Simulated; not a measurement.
# RbO2: element swaps in one structure

Method: DFT PBE, scalar-relativistic, plane waves, PAW.

### Step 1. The system as given

Symmetry: I4/mmm, No. 139, tetragonal system. The conventional cell has a = 4.195 Å, b = 4.195 Å, c = 7.051 Å, α = 90.00°, β = 90.00°, γ = 90.00°. Around Rb (site symmetry 4/mmm) lie 10 O at 2.85 to 3.04 Å. Around O (site symmetry 4mm) lie 1 O at 1.34 Å.

Structure file:

```
Rb O
1.0
    -2.09737    2.09737    3.52542
     2.09737   -2.09737    3.52542
     2.09737    2.09737   -3.52542
Rb O
1 2
Direct
  0.00000 0.00000 0.00000
  0.40467 0.40467 0.00000
  0.59533 0.59533 0.00000
```

It goes back to a database entry, which need not be the stable form.

This cell was relaxed beforehand with the same method: volume 20.68 Å³/atom, gap on the mesh none (metal), site moments up to 0.3 μB.

### Step 2. Rb → Cs: the starting cell

The start of CsO2: fractional positions of relaxed RbO2, cell scaled by 1.045 to suit the new radii.

### Step 3. A first look on a coarse mesh (CsO2)

Contents of input.yaml:

```yaml
crystal:
  lattice:
    - [-2.1911630656, 2.1911630656, 3.6830684435]
    - [2.1911630656, -2.1911630656, 3.6830684435]
    - [2.1911630656, 2.1911630656, -3.6830684435]
  atoms:
    - { symbol: Cs, position: [0.0, 0.0, 0.0] }
    - { symbol: O, position: [0.4046730624, 0.4046730624, 0.0] }
    - { symbol: O, position: [0.5953269376, 0.5953269376, 0.0] }
basis:
  ecutwfc: 420
kpoints:
  mp_grid: { grid: [6, 6, 6] }
hamiltonian:
  xc: pbe
scf:
  occupations: { method: gaussian, width: 0.1 }
output:
  forces: true
  stress: true
  eigenvalues: true
```

What time and memory should one allow on 1 thread of an x86-64 CPU, shared host?

About 1.1 s, with a peak of 0.41 GiB.
